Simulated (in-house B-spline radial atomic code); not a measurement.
# Ts⁷⁴⁺: binding energies from hole states

Wanted: ΔSCF binding energies of Ts⁷⁴⁺.

The numbers are computed with in-house B-spline radial atomic code version 1 (Dirac-Hartree-Fock, average of configuration, Fermi nucleus, basis-set limit), except any that are marked as measured or tabulated.

## (1) The system

* element: tennessine (Z = 117)
* charge: +74
* electrons: 43
* configuration: [Kr] 4d7
* Hamiltonian: Dirac-Coulomb
* nucleus: Fermi, rms radius 6.129 fm

The outer shells:

[Kr] 4d7
```
[Kr] core
4d [↑↓][↑↓][↑ ][↑ ][↑ ]
```

The boxes draw the filling by Hund's rule, which heavy ions in jj coupling don't follow; these runs average over all states of the configuration.

The configuration is taken from the isoelectronic series, and need not be the lowest at this charge.

The run's settings:

```ini
Z = 117
electrons = 43.0
configuration = [Kr] 4d7
hamiltonian = dirac
method = hf
spin_polarised = False
nucleus = fermi
rms_radius = 6.128898200322215
mass_number = 294
atomic_mass = 294.21084
speed_of_light = 137.035999084
```

From the earlier run of the reference: total energy -48553.348187 hartree. Levels, eight at most:

| orbital | occupation | energy (eV) | <r> (bohr) |
| --- | --- | --- | --- |
| 3p3/2 | 4 | -13009.2 | 0.1139 |
| 3d3/2 | 4 | -12208.7 | 0.09690 |
| 3d5/2 | 6 | -11641.0 | 0.1033 |
| 4s1/2 | 2 | -7843.69 | 0.2002 |
| 4p1/2 | 2 | -7591.38 | 0.1943 |
| 4p3/2 | 4 | -6405.65 | 0.2303 |
| 4d3/2 | 2.8 | -6033.65 | 0.2179 |
| 4d5/2 | 4.2 | -5837.85 | 0.2267 |

## (2) The 3d3/2 hole

In configurations, a minus sign after the shell means j = l − 1/2 and a plus sign j = l + 1/2; the count of electrons follows.

Changes to the settings of step 1:

```diff
@@ -1,4 +1,4 @@
 Z = 117
-electrons = 43.0
-configuration = [Kr] 4d7
+electrons = 42.0
+configuration = 1s2 2s2 2p6 3s2 3p6 3d-3 3d+6 4s2 4p6 4d7
 hamiltonian = dirac
```

Results of the run (chosen fields of its result record, rounded):

```text
status: converged
iterations: 8
energy [hartree]: {"total": -48105.1026803, "kinetic": 74995.3652869, "nuclear": -130210.464034, "coulomb": 7627.11385295, "exact_exchange": -517.117786345}
breit [hartree]: {"gaunt": 100.4212, "retardation": -9.680659, "frequency_dependence": -3.091979}
qed [hartree]: {"uehling": -43.58135, "wichmann_kroll": 2.807486}
recoil [hartree]: 0.04263134
orbitals [hartree, bohr; first row names the columns]:
  - ["name", "occ", "eps", "<r>"]
  - ["1s1/2", 2.0, -8174.3112, 0.0089869]
  - ["2s1/2", 2.0, -1854.6438, 0.036762]
  - ["2p1/2", 2.0, -1817.0513, 0.028034]
  - ["2p3/2", 4.0, -1300.7524, 0.042314]
  - ["3s1/2", 2.0, -634.43311, 0.097288]
  - ["3p1/2", 2.0, -615.45312, 0.089344]
  - ["3p3/2", 4.0, -485.60358, 0.11343]
  - ["3d3/2", 3.0, -456.87578, 0.095434]
  - ["3d5/2", 6.0, -435.91153, 0.10276]
  - ["4s1/2", 2.0, -293.46165, 0.19907]
  - ["4p1/2", 2.0, -284.28105, 0.19313]
  - ["4p3/2", 4.0, -240.10953, 0.22871]
  - ["4d3/2", 2.8, -226.62687, 0.21718]
  - ["4d5/2", 4.2, -219.36242, 0.22476]
sum_r [bohr^k]: {"-1": 1114.337, "1": 5.298029, "2": 1.028672}
energy_minus_base [hartree]: 448.245507
```

Wall time 0.38 s (1 thread, shared host).

energy_minus_base is the energy less that of the reference run.

## (3) The 3d5/2 hole

Changes to the settings of step 2:

```diff
@@ -2,3 +2,3 @@
 electrons = 42.0
-configuration = 1s2 2s2 2p6 3s2 3p6 3d-3 3d+6 4s2 4p6 4d7
+configuration = 1s2 2s2 2p6 3s2 3p6 3d-4 3d+5 4s2 4p6 4d7
 hamiltonian = dirac
```

Result record:

```text
status: converged
iterations: 8
energy [hartree]: {"total": -48125.9058448, "kinetic": 75059.6295395, "nuclear": -130307.218696, "coulomb": 7639.49267792, "exact_exchange": -517.809365905}
breit [hartree]: {"gaunt": 100.7052, "retardation": -9.684806, "frequency_dependence": -3.077177}
qed [hartree]: {"uehling": -43.57817, "wichmann_kroll": 2.8073}
recoil [hartree]: 0.04258114
orbitals [hartree, bohr; first row names the columns]:
  - ["name", "occ", "eps", "<r>"]
  - ["1s1/2", 2.0, -8173.4644, 0.0089869]
  - ["2s1/2", 2.0, -1853.9564, 0.036766]
  - ["2p1/2", 2.0, -1816.544, 0.028044]
  - ["2p3/2", 4.0, -1299.89, 0.042314]
  - ["3s1/2", 2.0, -634.18674, 0.097313]
  - ["3p1/2", 2.0, -615.85486, 0.089359]
  - ["3p3/2", 4.0, -485.1639, 0.11349]
  - ["3d3/2", 4.0, -456.76857, 0.096476]
  - ["3d5/2", 5.0, -435.61846, 0.10256]
  - ["4s1/2", 2.0, -293.39756, 0.19912]
  - ["4p1/2", 2.0, -284.27268, 0.19314]
  - ["4p3/2", 4.0, -240.03484, 0.22877]
  - ["4d3/2", 2.8, -226.64489, 0.21609]
  - ["4d5/2", 4.2, -219.2243, 0.22517]
sum_r [bohr^k]: {"-1": 1115.163, "1": 5.293261, "2": 1.027913}
energy_minus_base [hartree]: 427.442342
```

Wall time 0.37 s (1 thread, shared host).

## (4) The 4s hole

Changes to the settings of step 3:

```diff
@@ -2,3 +2,3 @@
 electrons = 42.0
-configuration = 1s2 2s2 2p6 3s2 3p6 3d-4 3d+5 4s2 4p6 4d7
+configuration = 1s2 2s2 2p6 3s2 3p6 3d10 4s1 4p6 4d7
 hamiltonian = dirac
```

Result record:

```text
status: converged
iterations: 8
energy [hartree]: {"total": -48265.1659227, "kinetic": 75002.5668261, "nuclear": -130484.934413, "coulomb": 7739.84256648, "exact_exchange": -522.640901898}
breit [hartree]: {"gaunt": 100.8769, "retardation": -9.713041, "frequency_dependence": -3.097486}
qed [hartree]: {"uehling": -43.29848, "wichmann_kroll": 2.791205}
recoil [hartree]: 0.04243767
orbitals [hartree, bohr; first row names the columns]:
  - ["name", "occ", "eps", "<r>"]
  - ["1s1/2", 2.0, -8170.169, 0.0089866]
  - ["2s1/2", 2.0, -1849.95, 0.036773]
  - ["2p1/2", 2.0, -1812.6736, 0.028042]
  - ["2p3/2", 4.0, -1296.1434, 0.042332]
  - ["3s1/2", 2.0, -631.42133, 0.097548]
  - ["3p1/2", 2.0, -612.8852, 0.089528]
  - ["3p3/2", 4.0, -483.0885, 0.11372]
  - ["3d3/2", 4.0, -453.85893, 0.09678]
  - ["3d5/2", 6.0, -432.93579, 0.10315]
  - ["4s1/2", 1.0, -292.6041, 0.19955]
  - ["4p1/2", 2.0, -282.90059, 0.19374]
  - ["4p3/2", 4.0, -239.03064, 0.22959]
  - ["4d3/2", 2.8, -225.6877, 0.21694]
  - ["4d5/2", 4.2, -218.41305, 0.22569]
sum_r [bohr^k]: {"-1": 1116.672, "1": 5.2127, "2": 1.001699}
energy_minus_base [hartree]: 288.182264
```

Wall time 0.38 s (1 thread, shared host).

## (5) The 4p1/2 hole

Changes to the settings of step 4:

```diff
@@ -2,3 +2,3 @@
 electrons = 42.0
-configuration = 1s2 2s2 2p6 3s2 3p6 3d10 4s1 4p6 4d7
+configuration = 1s2 2s2 2p6 3s2 3p6 3d10 4s2 4p-1 4p+4 4d7
 hamiltonian = dirac
```

Result record:

```text
status: converged
iterations: 8
energy [hartree]: {"total": -48274.4491901, "kinetic": 75008.5176861, "nuclear": -130492.797342, "coulomb": 7733.19809605, "exact_exchange": -523.367630754}
breit [hartree]: {"gaunt": 100.6127, "retardation": -9.708233, "frequency_dependence": -3.119791}
qed [hartree]: {"uehling": -43.46279, "wichmann_kroll": 2.798615}
recoil [hartree]: 0.04315938
orbitals [hartree, bohr; first row names the columns]:
  - ["name", "occ", "eps", "<r>"]
  - ["1s1/2", 2.0, -8170.9036, 0.0089862]
  - ["2s1/2", 2.0, -1850.372, 0.036766]
  - ["2p1/2", 2.0, -1812.8079, 0.028045]
  - ["2p3/2", 4.0, -1296.4211, 0.042329]
  - ["3s1/2", 2.0, -631.7372, 0.097454]
  - ["3p1/2", 2.0, -612.84032, 0.089607]
  - ["3p3/2", 4.0, -483.25559, 0.11372]
  - ["3d3/2", 4.0, -453.95004, 0.096755]
  - ["3d5/2", 6.0, -433.08176, 0.10314]
  - ["4s1/2", 2.0, -292.17247, 0.19966]
  - ["4p1/2", 1.0, -283.45917, 0.1936]
  - ["4p3/2", 4.0, -239.3065, 0.22941]
  - ["4d3/2", 2.8, -225.49585, 0.21703]
  - ["4d5/2", 4.2, -218.54305, 0.2256]
sum_r [bohr^k]: {"-1": 1116.747, "1": 5.217553, "2": 1.003459}
energy_minus_base [hartree]: 278.898997
```

Run time: 0.38 s. Hardware: 1 thread, shared host.

## (6) The 4p3/2 hole

Changes to the settings of step 5:

```diff
@@ -2,3 +2,3 @@
 electrons = 42.0
-configuration = 1s2 2s2 2p6 3s2 3p6 3d10 4s2 4p-1 4p+4 4d7
+configuration = 1s2 2s2 2p6 3s2 3p6 3d10 4s2 4p-2 4p+3 4d7
 hamiltonian = dirac
```

Result record:

```text
status: converged
iterations: 8
energy [hartree]: {"total": -48317.9956182, "kinetic": 75216.9321273, "nuclear": -130770.448053, "coulomb": 7760.4014102, "exact_exchange": -524.881102591}
breit [hartree]: {"gaunt": 101.017, "retardation": -9.711126, "frequency_dependence": -3.03046}
qed [hartree]: {"uehling": -43.56278, "wichmann_kroll": 2.806125}
recoil [hartree]: 0.04251907
orbitals [hartree, bohr; first row names the columns]:
  - ["name", "occ", "eps", "<r>"]
  - ["1s1/2", 2.0, -8169.2803, 0.0089867]
  - ["2s1/2", 2.0, -1849.4336, 0.036771]
  - ["2p1/2", 2.0, -1812.0349, 0.028043]
  - ["2p3/2", 4.0, -1295.5032, 0.042337]
  - ["3s1/2", 2.0, -631.03168, 0.097495]
  - ["3p1/2", 2.0, -612.37565, 0.08954]
  - ["3p3/2", 4.0, -482.55586, 0.11388]
  - ["3d3/2", 4.0, -453.3519, 0.096807]
  - ["3d5/2", 6.0, -432.41811, 0.10318]
  - ["4s1/2", 2.0, -291.87775, 0.19968]
  - ["4p1/2", 2.0, -282.87929, 0.19382]
  - ["4p3/2", 3.0, -239.07194, 0.22947]
  - ["4d3/2", 2.8, -225.48569, 0.21708]
  - ["4d5/2", 4.2, -218.07637, 0.22584]
sum_r [bohr^k]: {"-1": 1119.122, "1": 5.184614, "2": 0.9877592}
energy_minus_base [hartree]: 235.352569
```

It took 0.38 s on 1 thread, shared host.

## (7) The 4d hole

Changes to the settings of step 6:

```diff
@@ -2,3 +2,3 @@
 electrons = 42.0
-configuration = 1s2 2s2 2p6 3s2 3p6 3d10 4s2 4p-2 4p+3 4d7
+configuration = 1s2 2s2 2p6 3s2 3p6 3d10 4s2 4p6 4d6
 hamiltonian = dirac
```

Result record:

```text
status: converged
iterations: 8
energy [hartree]: {"total": -48335.9882176, "kinetic": 75246.7589185, "nuclear": -130813.61148, "coulomb": 7757.97753946, "exact_exchange": -527.11319526}
breit [hartree]: {"gaunt": 101.1744, "retardation": -9.743558, "frequency_dependence": -3.085932}
qed [hartree]: {"uehling": -43.56252, "wichmann_kroll": 2.806296}
recoil [hartree]: 0.04261808
orbitals [hartree, bohr; first row names the columns]:
  - ["name", "occ", "eps", "<r>"]
  - ["1s1/2", 2.0, -8169.0164, 0.0089869]
  - ["2s1/2", 2.0, -1849.5357, 0.036772]
  - ["2p1/2", 2.0, -1812.0017, 0.028046]
  - ["2p3/2", 4.0, -1295.6642, 0.042335]
  - ["3s1/2", 2.0, -631.22585, 0.097479]
  - ["3p1/2", 2.0, -612.51161, 0.089536]
  - ["3p3/2", 4.0, -482.76781, 0.11376]
  - ["3d3/2", 4.0, -453.47374, 0.096799]
  - ["3d5/2", 6.0, -432.55979, 0.10317]
  - ["4s1/2", 2.0, -292.15539, 0.19971]
  - ["4p1/2", 2.0, -282.88421, 0.19381]
  - ["4p3/2", 4.0, -239.02745, 0.22956]
  - ["4d3/2", 2.4, -225.58242, 0.21704]
  - ["4d5/2", 3.6, -218.32581, 0.22578]
sum_r [bohr^k]: {"-1": 1119.491, "1": 5.191168, "2": 0.9906397}
energy_minus_base [hartree]: 217.359969
```

Run time: 0.37 s. Hardware: 1 thread, shared host.

## (8) Binding energies

| hole | ΔSCF (eV) | −ε of the parent (eV) | −ε less ΔSCF (eV) |
| --- | --- | --- | --- |
| 3d3/2 | 12197.4 | 12208.7 | 11.27 |
| 3d5/2 | 11631.3 | 11641.0 | 9.72 |
| 4s | 7841.84 | 7843.69 | 1.86 |
| 4p1/2 | 7589.23 | 7591.38 | 2.15 |
| 4p3/2 | 6404.27 | 6405.65 | 1.38 |
| 4d | 5914.67 | - | - |

What this shows: Relaxation of the remaining electrons brings each binding energy under −ε, by 11.3 eV for 3d3/2 and 1.38 eV for 4p3/2. The spin-orbit splitting of the 3d hole is 566.08 eV. Two partly filled shells share a symmetry and can mix in the average, which may lower the energy, in these hole states: 3d3/2; 3d5/2. A dash stands where an open shell is averaged over j, so that no single parent level belongs to the hole. Values are for the free ion, measured from the vacuum level.
